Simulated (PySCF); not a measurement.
**C₄H₃NO₃: NMR shifts at several levels of theory**

How much do the NMR shifts of C₄H₃NO₃ (`O=[N+]([O-])c1ccco1`) depend on the level of theory, and what does each level cost?

Programs: PySCF 2.14.0, with density-fitted response routines of our own. Each step states its level of theory. These are calculated values for one molecule in the gas phase, unless marked as measured. Atoms are numbered from 0 throughout.

## Step 1: The starting structure

11 atoms, charge 0, multiplicity 1; geometry from: GFN2-xTB.

Bonds of the start (Å): O0–N1 1.21, N1–O2 1.22, N1–C3 1.42, C3–C4 1.37, C4–C5 1.41, C5–C6 1.37, C6–O7 1.33, O7–C3 1.35, C4–H8 1.07, C5–H9 1.07, C6–H10 1.07.

## Step 2: Optimising the geometry at PBE0-D3(BJ)/def2-SVP

The job: settings as JSON, then the geometry in Å.

```
{"job": {"xc": "PBE0", "basis": "def2-SVP", "d3": "d3bj", "grid": 1, "kind": "geom"}, "charge": 0, "multiplicity": 1}
O      2.575729    -1.070499    -0.490671
N      2.022350    -0.103867    -0.016068
O      2.574946     0.859463     0.477388
C      0.606452    -0.076881    -0.029241
C     -0.265316     0.880228     0.433878
C     -1.549545     0.376235     0.157185
C     -1.357740    -0.836888    -0.447925
O     -0.061778    -1.115144    -0.563160
H     -0.000545     1.805453     0.902207
H     -2.485901     0.845668     0.375698
H     -2.053226    -1.561098    -0.825255
```

Started as:

```
OMP_NUM_THREADS=1 python probes_run.py task.json out
```

The driver reads the jobs from task.json and runs them one after another.

The log of the run:

```text
step   0  E = -433.73801329  max force = 0.016084
step   1  E = -433.73919751  max force = 0.003496
step   2  E = -433.73914213  max force = 0.004809
step   3  E = -433.73924030  max force = 0.001521
step   4  E = -433.73924594  max force = 0.001035
step   5  E = -433.73925464  max force = 0.000962
step   6  E = -433.73925088  max force = 0.001284
step   7  E = -433.73925860  max force = 0.000401
optimisation converged
```

Wall time 53 s (1 thread of Intel Xeon Platinum 8488C, shared host); peak memory 0.5 GiB.

The steps of the relaxation: (the energy doesn't fall at every step)

| step | energy from step 0 (eV) | largest force component (eV/Å) |
| --- | --- | --- |
| 0 | 0.0000 | 0.8271 |
| 1 | -0.0322 | 0.1798 |
| 2 | -0.0307 | 0.2473 |
| 3 | -0.0334 | 0.0782 |
| 4 | -0.0335 | 0.0532 |
| 5 | -0.0338 | 0.0495 |
| 6 | -0.0337 | 0.0660 |
| 7 | -0.0339 | 0.0206 |

Distances of close pairs at the start and the end, largest changes first:

| bond | before (Å) | after (Å) | change (Å) |
| --- | --- | --- | --- |
| C5–H9 | 1.070 | 1.088 | +0.018 |
| C4–H8 | 1.070 | 1.086 | +0.016 |
| C4–C5 | 1.407 | 1.423 | +0.016 |
| N1–C3 | 1.416 | 1.431 | +0.015 |
| C6–H10 | 1.073 | 1.087 | +0.014 |
| C6–O7 | 1.330 | 1.343 | +0.012 |
| C3–C4 | 1.375 | 1.365 | -0.010 |
| C3–O7 | 1.345 | 1.337 | -0.008 |

The next job starts from the end point, and lists it.

| at the end point | value |
| --- | --- |
| point group (found at 0.08 Å tolerance) | Cs |
| rotational constants (GHz, main isotopes) | 5.494, 1.755, 1.330 |
| dipole moment (D) | 4.86 |

## Step 3: Nuclear shieldings: LDA/pcSseg-1

The job: settings as JSON, then the geometry in Å.

```
{"job": {"kind": "nmr", "xc": "LDA", "basis": "pcSseg-1", "pop": false}, "charge": 0, "multiplicity": 1}
O      2.498322    -0.694714    -0.475753
N      1.959420     0.253653     0.045970
O      2.509124     1.196294     0.577489
C      0.528724     0.288935     0.047360
C     -0.331388     1.223866     0.547877
C     -1.628180     0.717852     0.253074
C     -1.430063    -0.470892    -0.395773
O     -0.118935    -0.732933    -0.521690
H     -0.048175     2.141777     1.054756
H     -2.586216     1.174479     0.490472
H     -2.106372    -1.213401    -0.811015
```

Level: GIAO LDA/pcSseg-1 NMR shielding, non-relativistic, gas phase.

The log of the run:

```text
coarse grid: 10528 points
cycle   1  E = -430.7019341575  dE =  1.863e+00  |g| = 1.288e+00  |ddm| = 3.471e+00
cycle   2  E = -429.3808478004  dE =  1.321e+00  |g| = 3.075e+00  |ddm| = 3.127e+00
cycle   3  E = -430.9796913210  dE = -1.599e+00  |g| = 2.726e-01  |ddm| = 2.433e+00
cycle   4  E = -430.9817528353  dE = -2.062e-03  |g| = 2.546e-01  |ddm| = 4.351e-01
cycle   5  E = -430.9954026078  dE = -1.365e-02  |g| = 9.577e-02  |ddm| = 2.419e-01
cycle   6  E = -430.9968812476  dE = -1.479e-03  |g| = 5.382e-02  |ddm| = 9.308e-02
cycle   7  E = -430.9974072276  dE = -5.260e-04  |g| = 1.592e-02  |ddm| = 4.338e-02
cycle   8  E = -430.9974580655  dE = -5.084e-05  |g| = 4.560e-03  |ddm| = 1.533e-02
cycle   9  E = -430.9974628048  dE = -4.739e-06  |g| = 1.389e-03  |ddm| = 5.125e-03
final grid: 105568 points
cycle  10  E = -431.1046873874  dE = -3.340e-05  |g| = 4.515e-03  |ddm| = 2.134e-02
cycle  11  E = -431.1046656830  dE =  2.170e-05  |g| = 1.063e-02  |ddm| = 1.343e-02
cycle  12  E = -431.1046915863  dE = -2.590e-05  |g| = 2.045e-03  |ddm| = 9.677e-03
cycle  13  E = -431.1046920962  dE = -5.099e-07  |g| = 1.328e-03  |ddm| = 2.057e-03
cycle  14  E = -431.1046924223  dE = -3.261e-07  |g| = 3.957e-04  |ddm| = 1.092e-03
cycle  15  E = -431.1046924508  dE = -2.849e-08  |g| = 1.538e-04  |ddm| = 4.069e-04
cycle  16  E = -431.1046924563  dE = -5.454e-09  |g| = 3.563e-05  |ddm| = 1.597e-04
cycle  17  E = -431.1046924565  dE = -2.146e-10  |g| = 1.353e-05  |ddm| = 3.015e-05
converged SCF energy = -431.1046924565

GIAO shielding tensors (ppm)
atom      isotropic    diamagn.    paramagn.     s11        s22        s33       span
  0 O     -279.150     397.875    -677.025   -625.553   -394.183    182.286    807.840
  1 N      -94.509     310.329    -404.838   -227.485    -89.362     33.321    260.806
  2 O     -263.548     396.236    -659.785   -562.407   -382.388    154.150    716.557
  3 C       18.392     252.121    -233.729    -34.082     28.076     61.183     95.264
  4 C       61.211     254.810    -193.599     -6.790     28.668    161.756    168.545
  5 C       58.040     256.376    -198.336    -24.588     46.511    152.199    176.787
  6 C       30.332     251.765    -221.432    -49.219     42.666     97.550    146.769
  7 O       19.003     397.262    -378.258   -138.050    -36.095    231.155    369.206
  8 H       23.534      29.824      -6.290     21.089     24.542     24.971      3.882
  9 H       24.118      29.279      -5.161     22.209     24.978     25.166      2.958
 10 H       23.571      28.626      -5.055     20.371     24.835     25.508      5.137
```

Run time: 18 s. Hardware: 1 thread of Intel Xeon Platinum 8488C, shared host; peak memory 0.75 GiB.

Shifts follow as δ = σ(reference) − σ, with reference shieldings (ppm) from runs at the same level and on the same kind of geometry: 1H TMS 30.83, 13C TMS 180.7, 15N NH3 271.9, 17O H2O 342.8. The references are single molecules in the gas phase, so shifts against H2O, NH3, PH3, H3PO4 or CFCl3 are not on the usual liquid scales and can be off by tens of ppm. Atoms listed in one row are averaged.

| atoms | environment | σ (ppm) | δ (ppm) |
| --- | --- | --- | --- |
| C3 | aromatic carbon bearing nitrogen | 18.4 | 162.3 |
| C6 | aromatic CH next to the ring oxygen | 30.3 | 150.4 |
| C5 | aromatic CH | 58.0 | 122.7 |
| C4 | aromatic CH | 61.2 | 119.5 |
| H8 | hydrogen on an aromatic CH | 23.53 | 7.29 |
| H10 | hydrogen on an aromatic CH next to the ring oxygen | 23.57 | 7.26 |
| H9 | hydrogen on an aromatic CH | 24.12 | 6.71 |
| O0, O2 | oxygen bonded to N | -271.3 | 614.1 |
| O7 | aromatic ring oxygen | 19.0 | 323.7 |
| N1 | nitro nitrogen | -94.5 | 366.4 |

Ring of atoms C3, C4, C5, C6, O7: NICS(0) -11.2, NICS(1) -9.9, NICS(1)zz -24.0 ppm (means of both faces).

## Step 4: Nuclear shieldings: LC-wPBE/pcSseg-1

The job, as its differences from that of step 3:

```diff
@@ -1,2 +1,2 @@
-{"job": {"kind": "nmr", "xc": "LDA", "basis": "pcSseg-1", "pop": false}, "charge": 0, "multiplicity": 1}
+{"job": {"kind": "nmr", "xc": "LC-wPBE", "basis": "pcSseg-1", "pop": false}, "charge": 0, "multiplicity": 1}
 O      2.498322    -0.694714    -0.475753
```

Method: GIAO LC-wPBE/pcSseg-1 NMR shielding, non-relativistic, gas phase.

The log of the run:

```text
coarse grid: 10528 points
cycle   1  E = -433.7533914625  dE =  2.527e+00  |g| = 1.366e+00  |ddm| = 3.340e+00
cycle   2  E = -433.5680551461  dE =  1.853e-01  |g| = 1.863e+00  |ddm| = 1.767e+00
cycle   3  E = -434.1048522436  dE = -5.368e-01  |g| = 8.816e-02  |ddm| = 9.755e-01
cycle   4  E = -434.1065536726  dE = -1.701e-03  |g| = 5.662e-02  |ddm| = 1.314e-01
cycle   5  E = -434.1073216814  dE = -7.680e-04  |g| = 2.257e-02  |ddm| = 5.429e-02
cycle   6  E = -434.1074587125  dE = -1.370e-04  |g| = 1.189e-02  |ddm| = 2.697e-02
cycle   7  E = -434.1075004683  dE = -4.176e-05  |g| = 3.459e-03  |ddm| = 1.394e-02
cycle   8  E = -434.1075093818  dE = -8.914e-06  |g| = 1.825e-03  |ddm| = 8.639e-03
final grid: 105568 points
cycle   9  E = -434.1992084114  dE = -3.558e-05  |g| = 8.536e-03  |ddm| = 3.407e-02
cycle  10  E = -434.1992037805  dE =  4.631e-06  |g| = 1.075e-02  |ddm| = 9.951e-03
cycle  11  E = -434.1992217072  dE = -1.793e-05  |g| = 7.526e-04  |ddm| = 5.289e-03
cycle  12  E = -434.1992218454  dE = -1.382e-07  |g| = 4.878e-04  |ddm| = 7.913e-04
cycle  13  E = -434.1992219111  dE = -6.567e-08  |g| = 1.998e-04  |ddm| = 5.316e-04
cycle  14  E = -434.1992219260  dE = -1.496e-08  |g| = 6.677e-05  |ddm| = 2.296e-04
cycle  15  E = -434.1992219298  dE = -3.742e-09  |g| = 2.624e-05  |ddm| = 1.834e-04
cycle  16  E = -434.1992219301  dE = -3.429e-10  |g| = 1.017e-05  |ddm| = 5.005e-05
converged SCF energy = -434.1992219301

GIAO shielding tensors (ppm)
atom      isotropic    diamagn.    paramagn.     s11        s22        s33       span
  0 O     -294.645     397.695    -692.340   -654.071   -431.773    201.910    855.981
  1 N     -119.180     311.127    -430.307   -279.198   -137.216     58.873    338.071
  2 O     -275.328     396.432    -671.760   -587.497   -419.249    180.762    768.259
  3 C       26.459     252.181    -225.722    -36.289     41.207     74.458    110.747
  4 C       66.930     254.318    -187.388     -7.198     37.533    170.455    177.653
  5 C       66.795     256.762    -189.967    -22.474     60.415    162.443    184.917
  6 C       35.337     251.029    -215.692    -55.530     50.958    110.583    166.113
  7 O       43.575     396.786    -353.211   -106.909    -10.765    248.399    355.308
  8 H       23.796      30.183      -6.387     21.060     25.008     25.319      4.259
  9 H       24.541      29.880      -5.339     22.354     25.182     26.086      3.732
 10 H       23.884      28.934      -5.050     20.520     25.087     26.047      5.527
```

Wall time 29 s (1 thread of Intel Xeon Platinum 8488C, shared host); peak memory 0.79 GiB.

This run: δ C3 162.1, C6 153.2, C5 121.8, C4 121.6, H8 7.53, H10 7.44 ppm.

## Step 5: Nuclear shieldings: KT2/pcSseg-1

The job, as its differences from that of step 4:

```diff
@@ -1,2 +1,2 @@
-{"job": {"kind": "nmr", "xc": "LC-wPBE", "basis": "pcSseg-1", "pop": false}, "charge": 0, "multiplicity": 1}
+{"job": {"kind": "nmr", "xc": "KT2", "basis": "pcSseg-1", "pop": false}, "charge": 0, "multiplicity": 1}
 O      2.498322    -0.694714    -0.475753
```

Level: GIAO KT2/pcSseg-1 NMR shielding, non-relativistic, gas phase.

The log of the run:

```text
coarse grid: 10528 points
cycle   1  E = -440.9528962395  dE =  1.943e+00  |g| = 1.317e+00  |ddm| = 3.412e+00
cycle   2  E = -439.6646289964  dE =  1.288e+00  |g| = 2.990e+00  |ddm| = 3.401e+00
cycle   3  E = -441.2491905891  dE = -1.585e+00  |g| = 2.648e-01  |ddm| = 2.726e+00
cycle   4  E = -441.2496633642  dE = -4.728e-04  |g| = 2.583e-01  |ddm| = 4.585e-01
cycle   5  E = -441.2629057378  dE = -1.324e-02  |g| = 1.307e-01  |ddm| = 2.800e-01
cycle   6  E = -441.2660392298  dE = -3.133e-03  |g| = 5.448e-02  |ddm| = 1.189e-01
cycle   7  E = -441.2666503931  dE = -6.112e-04  |g| = 1.222e-02  |ddm| = 4.589e-02
cycle   8  E = -441.2666822032  dE = -3.181e-05  |g| = 4.190e-03  |ddm| = 1.409e-02
cycle   9  E = -441.2666865760  dE = -4.373e-06  |g| = 1.394e-03  |ddm| = 5.660e-03
final grid: 105568 points
cycle  10  E = -441.3740514512  dE = -3.267e-04  |g| = 1.409e-02  |ddm| = 7.711e-02
cycle  11  E = -441.3740228731  dE =  2.858e-05  |g| = 1.708e-02  |ddm| = 2.653e-02
cycle  12  E = -441.3740777754  dE = -5.490e-05  |g| = 9.164e-03  |ddm| = 1.934e-02
cycle  13  E = -441.3740943587  dE = -1.658e-05  |g| = 3.084e-03  |ddm| = 8.261e-03
cycle  14  E = -441.3740960685  dE = -1.710e-06  |g| = 1.093e-03  |ddm| = 2.693e-03
cycle  15  E = -441.3740963312  dE = -2.627e-07  |g| = 2.279e-04  |ddm| = 9.998e-04
cycle  16  E = -441.3740963391  dE = -7.903e-09  |g| = 1.017e-04  |ddm| = 2.490e-04
cycle  17  E = -441.3740963410  dE = -1.985e-09  |g| = 2.818e-05  |ddm| = 8.990e-05
cycle  18  E = -441.3740963412  dE = -1.762e-10  |g| = 5.583e-06  |ddm| = 2.596e-05
converged SCF energy = -441.3740963412

GIAO shielding tensors (ppm)
atom      isotropic    diamagn.    paramagn.     s11        s22        s33       span
  0 O     -243.577     398.368    -641.945   -544.060   -357.010    170.340    714.401
  1 N      -80.412     310.749    -391.160   -213.570    -69.442     41.777    255.347
  2 O     -225.141     396.463    -621.604   -475.270   -344.176    144.022    619.293
  3 C       33.242     252.610    -219.368    -14.472     40.227     73.971     88.444
  4 C       77.049     253.538    -176.489     17.050     48.049    166.047    148.997
  5 C       73.518     255.233    -181.715     -0.595     65.632    155.518    156.113
  6 C       45.206     251.255    -206.049    -25.990     56.396    105.211    131.201
  7 O       38.363     397.290    -358.927   -108.773    -13.285    237.147    345.920
  8 H       24.068      30.506      -6.438     21.486     25.024     25.694      4.208
  9 H       24.637      30.012      -5.375     22.609     25.140     26.160      3.552
 10 H       23.906      29.245      -5.339     20.738     24.867     26.114      5.376
```

Run time: 26 s. Hardware: 1 thread of Intel Xeon Platinum 8488C, shared host; peak memory 0.8 GiB.

Key values: δ C3 150.0, C6 138.0, C5 109.7, C4 106.2, H10 7.27, H8 7.11 ppm.

(Continued in part 2 of 2.)
